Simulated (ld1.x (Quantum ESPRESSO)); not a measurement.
# An RRKJ potential for Co, from input to tests, part 2 of 2

Aim: build the potential from the settings below, then test how well it stands in for the atom: other configurations, scattering, ghost states and the plane-wave cutoff that it needs.

ld1.x (Quantum ESPRESSO) 7.5; PBEsol, scalar-relativistic. Step numbers count through all parts.

## (3) Testing the new file in other configurations

Input file Co.test.in:

```
 &input
   title='Co', zed=27., rel=1, dft='PBESOL', iswitch=2,
   config='[Ar] 3d7 4s2 4p0'
 /
 &test
   file_pseudo='Co.UPF', nconf=8,
   configts(1)='3d7 4s2 4p0',
   configts(2)='3d7 4s1 4p0',
   configts(3)='3d7 4s0 4p0',
   configts(4)='3d6 4s0 4p0',
   configts(5)='3d8 4s0 4p0',
   configts(6)='3d7 4s0 4p1',
   configts(7)='3d7 4s1.5 4p0',
   configts(8)='3d6 4s2 4p1'
 /
```

Run with:

```console
ld1.x < Co.test.in > Co.test.out
```

Co.test.out, the pseudopotential blocks, each with the warnings that came before it:

```text
     ---------------------- Testing the pseudopotential ----------------------

     Co
     scalar relativistic calculation

     atomic number is 27.00   valence charge is  9.00
     dft =PBESOL   lsd =0 sic =0 latt =0  beta=0.20 tr2=1.0E-14
     mesh =1193 r(mesh) =  99.89935 xmin = -7.00 dx = 0.01250

     n l     nl             e AE (Ry)        e PS (Ry)    De AE-PS (Ry)
     3 2     3D   1( 7.00)       -0.60486       -0.60486        0.00000
     1 0     4S   1( 2.00)       -0.40343       -0.40343        0.00000
     2 1     4P   1( 0.00)       -0.09167       -0.09167        0.00000

     eps = 8.1E-15  iter = 16

     Etot =   -2783.805460 Ry,   -1391.902730 Ha,  -37875.602796 eV
     Etotps =   -58.714482 Ry,     -29.357241 Ha,    -798.851220 eV

     Ekin =      77.777780 Ry,      38.888890 Ha,    1058.220603 eV
     Encl =    -174.868781 Ry,     -87.434391 Ha,   -2379.210977 eV
     Ehrt =      52.618231 Ry,      26.309115 Ha,     715.907497 eV
     Ecxc =     -15.006440 Ry,      -7.503220 Ha,    -204.173014 eV
     (Ecc =      -3.068217 Ry,      -1.534108 Ha,     -41.745213 eV)
     Epseu=       0.764729 Ry,       0.382365 Ha,      10.404670 eV

     ---------------------- End of pseudopotential test ----------------------

     ---------------------- Testing the pseudopotential ----------------------

     Co
     scalar relativistic calculation

     atomic number is 27.00   valence charge is  9.00
     dft =PBESOL   lsd =0 sic =0 latt =0  beta=0.20 tr2=1.0E-14
     mesh =1193 r(mesh) =  99.89935 xmin = -7.00 dx = 0.01250

     n l     nl             e AE (Ry)        e PS (Ry)    De AE-PS (Ry)
     3 2     3D   1( 7.00)       -1.24860       -1.24605       -0.00255
     1 0     4S   1( 1.00)       -0.93769       -0.93840        0.00071
     2 1     4P   1( 0.00)       -0.54515       -0.54548        0.00034

     eps = 5.6E-15  iter = 19

     Etot =   -2783.140642 Ry,   -1391.570321 Ha,  -37866.557492 eV
     Etotps =   -58.049340 Ry,     -29.024670 Ha,    -789.801499 eV
     dEtot_ae =       0.664818 Ry
     dEtot_ps =       0.665142 Ry,   Delta E=      -0.000325 Ry

     Ekin =      78.488190 Ry,      39.244095 Ha,    1067.886229 eV
     Encl =    -169.610509 Ry,     -84.805255 Ha,   -2307.668541 eV
     Ehrt =      47.209199 Ry,      23.604600 Ha,     642.313880 eV
     Ecxc =     -14.633769 Ry,      -7.316884 Ha,    -199.102566 eV
     (Ecc =      -3.068217 Ry,      -1.534108 Ha,     -41.745213 eV)
     Epseu=       0.497549 Ry,       0.248774 Ha,       6.769498 eV

     ---------------------- End of pseudopotential test ----------------------

     Warning: n=2, l=1 expected 0 nodes, found 1
     ---------------------- Testing the pseudopotential ----------------------

     Co
     scalar relativistic calculation

     atomic number is 27.00   valence charge is  9.00
     dft =PBESOL   lsd =0 sic =0 latt =0  beta=0.20 tr2=1.0E-14
     mesh =1193 r(mesh) =  99.89935 xmin = -7.00 dx = 0.01250

     n l     nl             e AE (Ry)        e PS (Ry)    De AE-PS (Ry)
     3 2     3D   1( 7.00)       -1.98701       -1.98349       -0.00351
     1 0     4S   1( 0.00)       -1.52376       -1.52721        0.00345
     2 1     4P   1( 0.00)       -1.06215       -1.24971        0.18756  !

     eps = 4.7E-15  iter = 17

     Etot =   -2781.913433 Ry,   -1390.956717 Ha,  -37849.860468 eV
     Etotps =   -56.820198 Ry,     -28.410099 Ha,    -773.078182 eV
     dEtot_ae =       1.892026 Ry
     dEtot_ps =       1.894283 Ry,   Delta E=      -0.002257 Ry

     Ekin =      79.457054 Ry,      39.728527 Ha,    1081.068296 eV
     Encl =    -163.664315 Ry,     -81.832157 Ha,   -2226.766440 eV
     Ehrt =      41.639629 Ry,      20.819814 Ha,     566.536010 eV
     Ecxc =     -14.252567 Ry,      -7.126283 Ha,    -193.916049 eV
     (Ecc =      -3.068217 Ry,      -1.534108 Ha,     -41.745213 eV)

     ---------------------- End of pseudopotential test ----------------------

     ---------------------- Testing the pseudopotential ----------------------

     Co
     scalar relativistic calculation

     atomic number is 27.00   valence charge is  9.00
     dft =PBESOL   lsd =0 sic =0 latt =0  beta=0.20 tr2=1.0E-14
     mesh =1193 r(mesh) =  99.89935 xmin = -7.00 dx = 0.01250

     n l     nl             e AE (Ry)        e PS (Ry)    De AE-PS (Ry)
     3 2     3D   1( 6.00)       -3.31702       -3.35045        0.03343  !
     1 0     4S   1( 0.00)       -2.36080       -2.37074        0.00994  !
     2 1     4P   1( 0.00)       -1.80280       -1.80280        0.00000

     eps = 1.4E-16  iter = 12

     Etot =   -2779.279464 Ry,   -1389.639732 Ha,  -37814.023495 eV
     Etotps =   -54.171941 Ry,     -27.085970 Ha,    -737.046799 eV
     dEtot_ae =       4.525995 Ry
     dEtot_ps =       4.542541 Ry,   Delta E=      -0.016546 Ry

     Ekin =      73.661361 Ry,      36.830680 Ha,    1002.213869 eV
     Encl =    -147.378929 Ry,     -73.689464 Ha,   -2005.192480 eV
     Ehrt =      32.490680 Ry,      16.245340 Ha,     442.058216 eV
     Ecxc =     -12.945052 Ry,      -6.472526 Ha,    -176.126404 eV
     (Ecc =      -3.068217 Ry,      -1.534108 Ha,     -41.745213 eV)

     ---------------------- End of pseudopotential test ----------------------

     ---------------------- Testing the pseudopotential ----------------------

     Co
     scalar relativistic calculation

     atomic number is 27.00   valence charge is  9.00
     dft =PBESOL   lsd =0 sic =0 latt =0  beta=0.20 tr2=1.0E-14
     mesh =1193 r(mesh) =  99.89935 xmin = -7.00 dx = 0.01250

     n l     nl             e AE (Ry)        e PS (Ry)    De AE-PS (Ry)
     3 2     3D   1( 8.00)       -0.89828       -0.87975       -0.01853  !
     1 0     4S   1( 0.00)       -0.81196       -0.81871        0.00675  !
     2 1     4P   1( 0.00)       -0.45747       -0.46416        0.00668  !

     eps = 8.4E-15  iter = 24

     Etot =   -2783.333427 Ry,   -1391.666714 Ha,  -37869.180467 eV
     Etotps =   -58.226573 Ry,     -29.113287 Ha,    -792.212887 eV
     dEtot_ae =       0.472033 Ry
     dEtot_ps =       0.487908 Ry,   Delta E=      -0.015876 Ry

     Ekin =      82.689482 Ry,      41.344741 Ha,    1125.047713 eV
     Encl =    -175.813898 Ry,     -87.906949 Ha,   -2392.069944 eV
     Ehrt =      50.123092 Ry,      25.061546 Ha,     681.959406 eV
     Ecxc =     -15.225249 Ry,      -7.612624 Ha,    -207.150062 eV
     (Ecc =      -3.068217 Ry,      -1.534108 Ha,     -41.745213 eV)

     ---------------------- End of pseudopotential test ----------------------

     BEWARE! Errors in PS-KS equations
     Warning: n=1, l=0 expected 0 nodes, found 1
     ---------------------- Testing the pseudopotential ----------------------

     Co
     scalar relativistic calculation

     atomic number is 27.00   valence charge is  9.00
     dft =PBESOL   lsd =0 sic =0 latt =0  beta=0.20 tr2=1.0E-14
     mesh =1193 r(mesh) =  99.89935 xmin = -7.00 dx = 0.01250

     n l     nl             e AE (Ry)        e PS (Ry)    De AE-PS (Ry)
     3 2     3D   1( 7.00)       -1.35859       -1.98349        0.62490  !
     1 0     4S   1( 0.00)       -1.00557       -1.30724        0.30167  !
     2 1     4P   1( 1.00)       -0.60535       -0.62256        0.01720  !

     eps = 7.7E-15  iter = 62

     Etot =   -2782.744195 Ry,   -1391.372098 Ha,  -37861.163558 eV
     Etotps =   -57.442755 Ry,     -28.721378 Ha,    -781.548501 eV
     dEtot_ae =       1.061264 Ry
     dEtot_ps =       1.271726 Ry,   Delta E=      -0.210462 Ry

     Ekin =      78.834497 Ry,      39.417248 Ha,    1072.597968 eV
     Encl =    -163.664314 Ry,     -81.832157 Ha,   -2226.766426 eV
     Ehrt =      41.639628 Ry,      20.819814 Ha,     566.536005 eV
     Ecxc =     -14.252567 Ry,      -7.126283 Ha,    -193.916048 eV
     (Ecc =      -3.068217 Ry,      -1.534108 Ha,     -41.745213 eV)

     ---------------------- End of pseudopotential test ----------------------

     ---------------------- Testing the pseudopotential ----------------------

     Co
     scalar relativistic calculation

     atomic number is 27.00   valence charge is  9.00
     dft =PBESOL   lsd =0 sic =0 latt =0  beta=0.20 tr2=1.0E-14
     mesh =1193 r(mesh) =  99.89935 xmin = -7.00 dx = 0.01250

     n l     nl             e AE (Ry)        e PS (Ry)    De AE-PS (Ry)
     3 2     3D   1( 7.00)       -0.91302       -0.91174       -0.00128
     1 0     4S   1( 1.50)       -0.66205       -0.66227        0.00021
     2 1     4P   1( 0.00)       -0.30705       -0.30714        0.00009

     eps = 8.6E-15  iter = 21

     Etot =   -2783.539942 Ry,   -1391.769971 Ha,  -37871.990247 eV
     Etotps =   -58.448892 Ry,     -29.224446 Ha,    -795.237692 eV
     dEtot_ae =       0.265517 Ry
     dEtot_ps =       0.265589 Ry,   Delta E=      -0.000072 Ry

     Ekin =      78.100794 Ry,      39.050397 Ha,    1062.615440 eV
     Encl =    -172.338370 Ry,     -86.169185 Ha,   -2344.782978 eV
     Ehrt =      49.957191 Ry,      24.978595 Ha,     679.702204 eV
     Ecxc =     -14.824394 Ry,      -7.412197 Ha,    -201.696162 eV
     (Ecc =      -3.068217 Ry,      -1.534108 Ha,     -41.745213 eV)
     Epseu=       0.655887 Ry,       0.327944 Ha,       8.923804 eV

     ---------------------- End of pseudopotential test ----------------------

     BEWARE! Errors in PS-KS equations
     Warning: n=3, l=2 expected 0 nodes, found 1
     ---------------------- Testing the pseudopotential ----------------------

     Co
     scalar relativistic calculation

     atomic number is 27.00   valence charge is  9.00
     dft =PBESOL   lsd =0 sic =0 latt =0  beta=0.20 tr2=1.0E-14
     mesh =1193 r(mesh) =  99.89935 xmin = -7.00 dx = 0.01250

     n l     nl             e AE (Ry)        e PS (Ry)    De AE-PS (Ry)
     3 2     3D   1( 6.00)       -1.11590       -1.70377        0.58787  !
     1 0     4S   1( 2.00)       -0.57290       -1.06794        0.49503  !
     2 1     4P   1( 1.00)       -0.19249       -0.18757       -0.00492

     eps = 7.5E-15  iter = 31

     Etot =   -2783.093167 Ry,   -1391.546584 Ha,  -37865.911564 eV
     Etotps =   -57.771360 Ry,     -28.885680 Ha,    -786.019399 eV
     dEtot_ae =       0.712292 Ry
     dEtot_ps =       0.943121 Ry,   Delta E=      -0.230829 Ry

     Ekin =      72.362008 Ry,      36.181004 Ha,     984.535272 eV
     Encl =    -161.367147 Ry,     -80.683574 Ha,   -2195.511884 eV
     Ehrt =      43.921416 Ry,      21.960708 Ha,     597.581310 eV
     Ecxc =     -13.928653 Ry,      -6.964327 Ha,    -189.508984 eV
     (Ecc =      -3.068217 Ry,      -1.534108 Ha,     -41.745213 eV)
     Epseu=       1.241016 Ry,       0.620508 Ha,      16.884887 eV

     ---------------------- End of pseudopotential test ----------------------
```

2 tests gave no usable energy difference (3d7 4s0 4p1; 3d6 4s2 4p1).

Energies count from the reference configuration 3d7 4s2 4p0; the error is all-electron less pseudo. A star marks tests that logged a warning.

```tsv
valence configuration	charge	ΔE all-electron (eV)	error AE − PS (meV)
3d7 4s1 4p0	+1	9.045	-4.4
3d7 4s0 4p0 *	+2	25.742	-31
3d6 4s0 4p0	+3	61.579	-225
3d8 4s0 4p0	+1	6.422	-216
3d7 4s1.5 4p0	+0.5	3.613	-1.0
```

## (4) Does it scatter like the atom?

Taken from the files of the generation run. The phase is arctan(r·u′/u) with u = r·R, unwrapped, with energies in Ry. A pole is an energy at which the radial function vanishes at the test radius. The pseudo phase is shifted by a multiple of π to meet the all-electron one at the reference energy. Levels narrower than the energy grid can be missing from the poles. The last column is the largest difference on the grid between −1 and +1 Ry.

| channel | radius (bohr) | reference (Ry) | poles AE | poles PS | window around the reference with phases within 0.05 rad (Ry) | largest difference near zero (rad) |
| --- | --- | --- | --- | --- | --- | --- |
| s | 3.35 | -0.40 | 0.19, 4.54 | 0.19, 3.98 | below 1.5 | 0.007 |
| p | 3.35 | -0.09 | 0.91 | 0.91 | below 2.6 | 0.000 |
| d | 3.35 | -0.60 | -0.58, 2.23 | -0.58, 2.45 | below 0.5 | 0.168 |

Phases (rad) along the scan:

| E (Ry) | d AE | d PS | p AE | p PS |
| --- | --- | --- | --- | --- |
| -3.00 | 1.402 | 1.402 | 1.389 | 1.391 |
| -2.52 | 1.388 | 1.388 | 1.370 | 1.371 |
| -2.04 | 1.368 | 1.368 | 1.344 | 1.344 |
| -1.56 | 1.340 | 1.341 | 1.303 | 1.303 |
| -1.08 | 1.291 | 1.292 | 1.229 | 1.229 |
| -0.60 | -1.327 | -1.326 | 1.045 | 1.045 |
| -0.12 | -1.941 | -1.936 | 0.050 | 0.050 |
| 0.36 | -2.222 | -2.196 | -1.302 | -1.302 |
| 0.84 | -3.416 | -3.247 | -1.550 | -1.550 |
| 1.32 | -4.385 | -4.318 | -1.667 | -1.667 |
| 1.80 | -4.615 | -4.576 | -1.778 | -1.780 |
| 2.28 | -4.721 | -4.685 | -1.987 | -1.995 |
| 2.76 | -4.802 | -4.757 | -2.877 | -2.959 |
| 3.24 | -4.900 | -4.823 | -4.218 | -4.254 |
| 3.72 | -5.108 | -4.911 | -4.499 | -4.515 |
| 4.20 | -6.207 | -5.092 | -4.602 | -4.613 |
| 4.68 | -7.456 | -5.870 | -4.659 | -4.670 |

## (5) Plane-wave convergence, by spherical Bessel functions

A separate test, outside the generator: the pseudo-atom's Hamiltonian at the reference potential is diagonalised in spherical Bessel functions j_l(qr) that vanish at 20 bohr, with q² up to the cutoff.

All-electron valence levels (Ry): 4s -0.4034, 4p -0.0917, 3d -0.6049. The lowest levels of each channel (Ry) by cutoff; the last column sums, over occupied levels, occupation times the distance from the level at 400 Ry. A positive value at high cutoff is not a bound level.

| cutoff (Ry) | s #1 | s #2 | p #1 | p #2 | d #1 | f #1 | Σ f·Δε (mRy) |
| --- | --- | --- | --- | --- | --- | --- | --- |
| 8 | -0.4067 | 0.0066 | -0.0909 | 0.0487 | 0.0618 | 0.1126 | 4673.4 |
| 15 | -3.2300 | -0.3902 | -0.0916 | 0.0486 | 0.0616 | 0.1126 | 4691.8 |
| 30 | -9.1179 | -0.4031 | -1.0549 | -0.0917 | 0.0590 | 0.1126 | 4647.4 |
| 45 | -10.7118 | -0.4034 | -2.5728 | -0.0917 | -0.2801 | 0.1126 | 2273.6 |
| 60 | -10.9459 | -0.4034 | -3.0506 | -0.0917 | -0.5441 | 0.1126 | 425.1 |
| 90 | -10.9587 | -0.4034 | -3.1682 | -0.0917 | -0.6040 | 0.1126 | 5.9 |
| 140 | -10.9609 | -0.4034 | -3.1691 | -0.0917 | -0.6047 | 0.1126 | 1.3 |
| 160 | -10.9612 | -0.4034 | -3.1694 | -0.0917 | -0.6048 | 0.1126 | 0.5 |
| 200 | -10.9613 | -0.4034 | -3.1696 | -0.0917 | -0.6049 | 0.1126 | 0.0 |
| 400 | -10.9613 | -0.4034 | -3.1696 | -0.0917 | -0.6049 | 0.1126 | 0.0 |

The sum stays within 10 mRy from 90 Ry and within 1 mRy from 160 Ry. The sum leaves out empty levels, which can need more. Ghost test: ghost states, bound below the all-electron valence or empty levels of the same l: s at -149.1 eV, p at -43.1 eV.

## (6) Summary of results

The summary covers parts 1 to 2.

```
                                                quantity                                         value
               cutoffs for 10 and 1 mRy, occupied levels                              90 Ry and 160 Ry
                                            bound ghosts               s at -149.14 eV, p at -43.12 eV
                            largest test error (AE − PS)  -225 meV, for 3d6 4s0 4p0 (2 tests unsolved)
largest phase difference near zero energy, channels read                                     0.168 rad
```

**Reading.** A bound ghost (s, p) makes it unfit for use: electrons can fall into a state that the atom doesn't have. By total energies transferability is poor: the largest error is 225 meV on 61.6 eV, for 3d6 4s0 4p0. That test lies far up in energy; among those under 40 eV, nearer to bonding, the largest error is 216 meV. Of the tests 2 gave no usable energy difference, which is a warning in itself. It counts as hard, with 90 Ry needed at the looser tolerance. The slowest occupied level is 3d: taken alone it needs 90 Ry to come within 1 mRy, against 30 Ry for 4s. Of the channels read, d scatters worst near zero energy, by up to 0.17 rad. These are tests on the free atom; a crystal test is still owed.

Run time: the calculation behind this needed 2.2 s of wall time on one thread of Intel Xeon 6975P-C. The machine was shared with other jobs, which can slow a run.
